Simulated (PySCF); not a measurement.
# Y2S3: forces at shaken geometries

Aim: move all atoms of relaxed Y2S3 at random and read energies and forces. The structure is generated, not taken from experiment.

Computed with PySCF 2.14.0. Level: PBE0, Y def2-SVP with ECP28, S def2-SVP; scalar-relativistic core potentials, no spin–orbit coupling.

2 further runs of the same task are left out: 2 for a known fault of the program.

## Step 1: The system as given

5 atoms, charge 0, spin multiplicity 1.

Angles: Y2–Y1–S3 53.6°, Y2–Y1–S4 53.6°, Y2–Y1–S5 53.6°, S3–Y1–S4 88.3°, S3–Y1–S5 88.3°, S4–Y1–S5 88.3°, Y1–Y2–S3 53.6°, Y1–Y2–S4 53.6°, Y1–Y2–S5 53.6°, S3–Y2–S4 88.3°, S3–Y2–S5 88.3°, S4–Y2–S5 88.3°, Y1–S3–Y2 72.9°, Y1–S4–Y2 72.9°, Y1–S5–Y2 72.9°.

Geometry (Å):

```xyz
5
charge 0, multiplicity 1
Y     0.0000    0.0000    1.4993
Y     0.0000    0.0000   -1.4993
S     2.0303    0.0000    0.0000
S    -1.0152    1.7583    0.0000
S    -1.0151   -1.7583    0.0000
```

Formal oxidation states: Y +3. An earlier session relaxed this geometry at PBE0, Y def2-SVP with ECP28, S def2-SVP (singlet, point group D3h).

Its energy there is -1270.690795 Eh.

## Step 2: Atoms moved at random, σ = 0.06 Å

Input file run.py (the lines that set the calculation):

```python
mol = gto.M(atom='''
Y      0.00678     0.01286     1.45610
Y     -0.07258    -0.01995    -1.49818
S      2.05012    -0.01985    -0.02011
S     -1.03565     1.69672     0.00767
S     -0.94867    -1.66978     0.05452''',
    basis={'Y': 'def2-SVP', 'S': 'def2-SVP'},
    ecp={'Y': 'def2-SVP'},
    charge=0, spin=0)
mf = dft.RKS(mol, xc='PBE0')
mf.grids.atom_grid = (50, 194)
mf = mf.density_fit()  # fitting sets: Y def2-universal-JKFIT, S def2-universal-JKFIT
mf.conv_tol = 1e-08; mf.max_cycle = 55
mf.kernel(dm0)  # dm0: the density of the relaxed state
```

On the command line:

```console
$ OMP_NUM_THREADS=2 python run.py
```

Output:

```text
init E= -1270.72584309425
  HOMO = -0.180484429337334  LUMO = -0.0651704743677874  gap/eV = 3.13785
cycle= 1 E= -1270.67968068454  delta_E= 0.0462  |g|= 0.0915  |ddm|= 0.296
  HOMO = -0.187745448972969  LUMO = -0.0695129724394451  gap/eV = 3.21727
cycle= 2 E= -1270.67448643351  delta_E= 0.00519  |g|= 0.154  |ddm|= 0.34
  HOMO = -0.19094186146793  LUMO = -0.0699522282366422  gap/eV = 3.29230
cycle= 3 E= -1270.68274004386  delta_E= -0.00825  |g|= 0.0124  |ddm|= 0.208
  HOMO = -0.189464614640144  LUMO = -0.0700344864872032  gap/eV = 3.24986
cycle= 4 E= -1270.68277999704  delta_E= -4e-05  |g|= 0.00482  |ddm|= 0.0226
  HOMO = -0.189931513200154  LUMO = -0.0698660423857245  gap/eV = 3.26715
cycle= 5 E= -1270.68278766541  delta_E= -7.67e-06  |g|= 0.00205  |ddm|= 0.00901
  HOMO = -0.18989172112029  LUMO = -0.0699608156814234  gap/eV = 3.26349
cycle= 6 E= -1270.68278912197  delta_E= -1.46e-06  |g|= 0.000657  |ddm|= 0.00364
  HOMO = -0.189841645461996  LUMO = -0.0699116313968362  gap/eV = 3.26346
cycle= 7 E= -1270.68278926743  delta_E= -1.45e-07  |g|= 0.000218  |ddm|= 0.00129
  HOMO = -0.189844009785098  LUMO = -0.0699184730941705  gap/eV = 3.26334
cycle= 8 E= -1270.6827892828  delta_E= -1.54e-08  |g|= 0.000107  |ddm|= 0.000485
  HOMO = -0.189847068674137  LUMO = -0.0699171240359302  gap/eV = 3.26346
cycle= 9 E= -1270.68278928728  delta_E= -4.48e-09  |g|= 2.12e-05  |ddm|= 0.000202
  HOMO = -0.189847812481727  LUMO = -0.0699187196537571  gap/eV = 3.26344
Extra cycle  E= -1270.68278928708  delta_E= 2.08e-10  |g|= 3.38e-05  |ddm|= 8.39e-05
converged SCF energy = -1270.68278928708
```

Wall time 4.8 s (2 threads of AMD EPYC 9B14 (Zen 4), shared host).

It gives: E = -1270.682789 Eh (+0.218 eV from the relaxed state), HOMO -5.17 eV, LUMO -1.90 eV, Mulliken charge on Y1 +0.66 e, largest force component 1.958 eV/Å. 

| atom | Fx | Fy | Fz (eV/Å) |
| --- | --- | --- | --- |
| Y1 | 1.015 | 0.543 | 1.764 |
| Y2 | 0.890 | 0.357 | -0.778 |
| S3 | -0.343 | 0.116 | -0.329 |
| S4 | -0.449 | 0.942 | -0.296 |
| S5 | -1.113 | -1.958 | -0.360 |

## Step 3: Atoms moved at random, σ = 0.03 Å

Input file run.py (the lines that set the calculation):

```python
mol = gto.M(atom='''
Y      0.02635    -0.01560     1.51593
Y      0.02782    -0.01673    -1.54327
S      2.05592     0.02728     0.06357
S     -1.03415     1.76177    -0.01590
S     -1.07595    -1.75671    -0.02034''',
    basis={'Y': 'def2-SVP', 'S': 'def2-SVP'},
    ecp={'Y': 'def2-SVP'},
    charge=0, spin=0)
mf = dft.RKS(mol, xc='PBE0')
mf.grids.atom_grid = (50, 194)
mf = mf.density_fit()  # fitting sets: Y def2-universal-JKFIT, S def2-universal-JKFIT
mf.conv_tol = 1e-08; mf.max_cycle = 55
mf.kernel(dm0)  # dm0: the density of the relaxed state
```

On the command line:

```console
$ OMP_NUM_THREADS=2 python run.py
```

Output:

```text
init E= -1270.65752967182
  HOMO = -0.20307624247868  LUMO = -0.0827698906920398  gap/eV = 3.27370
cycle= 1 E= -1270.68712733524  delta_E= -0.0296  |g|= 0.0464  |ddm|= 0.197
  HOMO = -0.181637316261757  LUMO = -0.0760687728478093  gap/eV = 2.87267
cycle= 2 E= -1270.68608409856  delta_E= 0.00104  |g|= 0.0727  |ddm|= 0.184
  HOMO = -0.188425413032036  LUMO = -0.0745821398236819  gap/eV = 3.09783
cycle= 3 E= -1270.68788699553  delta_E= -0.0018  |g|= 0.0127  |ddm|= 0.109
  HOMO = -0.188802072607409  LUMO = -0.0751710965621462  gap/eV = 3.09206
cycle= 4 E= -1270.68793799244  delta_E= -5.1e-05  |g|= 0.00202  |ddm|= 0.0197
  HOMO = -0.188859630400284  LUMO = -0.0751023048828336  gap/eV = 3.09549
cycle= 5 E= -1270.68793903527  delta_E= -1.04e-06  |g|= 0.00137  |ddm|= 0.00508
  HOMO = -0.188899760397131  LUMO = -0.0751592347932807  gap/eV = 3.09504
cycle= 6 E= -1270.68793971597  delta_E= -6.81e-07  |g|= 0.000559  |ddm|= 0.00306
  HOMO = -0.188916594232989  LUMO = -0.0751617154552599  gap/eV = 3.09543
cycle= 7 E= -1270.68793983988  delta_E= -1.24e-07  |g|= 9.06e-05  |ddm|= 0.000982
  HOMO = -0.188914320815268  LUMO = -0.0751599953704868  gap/eV = 3.09541
cycle= 8 E= -1270.68793984219  delta_E= -2.31e-09  |g|= 5.69e-05  |ddm|= 0.000209
  HOMO = -0.188908475185443  LUMO = -0.0751617347849096  gap/eV = 3.09521
Extra cycle  E= -1270.68793983938  delta_E= 2.82e-09  |g|= 0.000105  |ddm|= 0.000225
converged SCF energy = -1270.68793983938
```

Wall time 4.9 s (2 threads of AMD EPYC 9B14 (Zen 4), shared host).

It gives: E = -1270.687940 Eh (+0.078 eV from the relaxed state), HOMO -5.14 eV, LUMO -2.05 eV, Mulliken charge on Y1 +0.73 e, largest force component 1.206 eV/Å. 

| atom | Fx | Fy | Fz (eV/Å) |
| --- | --- | --- | --- |
| Y1 | -0.479 | 0.111 | -0.640 |
| Y2 | -0.195 | 0.138 | 1.206 |
| S3 | -0.243 | -0.126 | -0.334 |
| S4 | 0.413 | -0.510 | -0.123 |
| S5 | 0.505 | 0.388 | -0.108 |

## Step 4: Atoms moved at random, σ = 0.03 Å

Input file run.py (the lines that set the calculation):

```python
mol = gto.M(atom='''
Y      0.00499     0.02388     1.52879
Y     -0.01701     0.00288    -1.48230
S      1.98435    -0.08358    -0.04175
S     -1.00455     1.80933     0.02081
S     -0.96778    -1.75251    -0.02554''',
    basis={'Y': 'def2-SVP', 'S': 'def2-SVP'},
    ecp={'Y': 'def2-SVP'},
    charge=0, spin=0)
mf = dft.RKS(mol, xc='PBE0')
mf.grids.atom_grid = (50, 194)
mf = mf.density_fit()  # fitting sets: Y def2-universal-JKFIT, S def2-universal-JKFIT
mf.conv_tol = 1e-08; mf.max_cycle = 55
mf.kernel(dm0)  # dm0: the density of the relaxed state
```

On the command line:

```console
$ OMP_NUM_THREADS=2 python run.py
```

Output:

```text
init E= -1270.69103051588
  HOMO = -0.190174482398142  LUMO = -0.0736341373884907  gap/eV = 3.17122
cycle= 1 E= -1270.68819731157  delta_E= 0.00283  |g|= 0.0313  |ddm|= 0.181
  HOMO = -0.189225278610831  LUMO = -0.0739192651385422  gap/eV = 3.13764
cycle= 2 E= -1270.68756167976  delta_E= 0.000636  |g|= 0.0536  |ddm|= 0.124
  HOMO = -0.189466420133865  LUMO = -0.0728233498968633  gap/eV = 3.17402
cycle= 3 E= -1270.68859704287  delta_E= -0.00104  |g|= 0.00636  |ddm|= 0.0793
  HOMO = -0.18952455903127  LUMO = -0.0730866261406975  gap/eV = 3.16844
cycle= 4 E= -1270.6886092876  delta_E= -1.22e-05  |g|= 0.00221  |ddm|= 0.0117
  HOMO = -0.189583674806457  LUMO = -0.0729332969927814  gap/eV = 3.17422
cycle= 5 E= -1270.688610516  delta_E= -1.23e-06  |g|= 0.00155  |ddm|= 0.00582
  HOMO = -0.189558276886419  LUMO = -0.0730044586442278  gap/eV = 3.17159
cycle= 6 E= -1270.68861147952  delta_E= -9.64e-07  |g|= 0.000281  |ddm|= 0.00282
  HOMO = -0.189561808459324  LUMO = -0.0729998781063064  gap/eV = 3.17181
cycle= 7 E= -1270.68861151049  delta_E= -3.1e-08  |g|= 5.44e-05  |ddm|= 0.000475
  HOMO = -0.189560973240738  LUMO = -0.0729977622701631  gap/eV = 3.17185
cycle= 8 E= -1270.68861151128  delta_E= -7.87e-10  |g|= 4.16e-05  |ddm|= 0.000141
  HOMO = -0.189560314437124  LUMO = -0.0729991426331352  gap/eV = 3.17179
Extra cycle  E= -1270.6886115099  delta_E= 1.38e-09  |g|= 7.57e-05  |ddm|= 0.000166
converged SCF energy = -1270.6886115099
```

Run time: 4.9 s. Hardware: 2 threads of AMD EPYC 9B14 (Zen 4), shared host.

Read off: E = -1270.688612 Eh (+0.059 eV from the relaxed state), HOMO -5.16 eV, LUMO -1.99 eV, Mulliken charge on Y1 +0.74 e, largest force component 0.549 eV/Å. 

| atom | Fx | Fy | Fz (eV/Å) |
| --- | --- | --- | --- |
| Y1 | -0.102 | -0.016 | -0.523 |
| Y2 | -0.222 | 0.293 | -0.532 |
| S3 | 0.549 | 0.209 | 0.400 |
| S4 | 0.164 | -0.336 | 0.209 |
| S5 | -0.388 | -0.149 | 0.446 |

## Step 5: Results

| σ (Å) | energy rise (eV) | harmonic estimate −½ F·u (eV) | largest force component (eV/Å) |
| --- | --- | --- | --- |
| 0.06 | 0.218 | 0.228 | 1.96 |
| 0.03 | 0.078 | 0.076 | 1.21 |
| 0.03 | 0.059 | 0.061 | 0.55 |

Every displacement raises the energy. For a harmonic well the rise equals −½ F·u; the two differ by at most 5 % here (a move with σ = 0.06 Å), from anharmonicity, the grid and the small forces left at the relaxed point. These are double-zeta-type bases without diffuse functions. Spin–orbit coupling is left out.
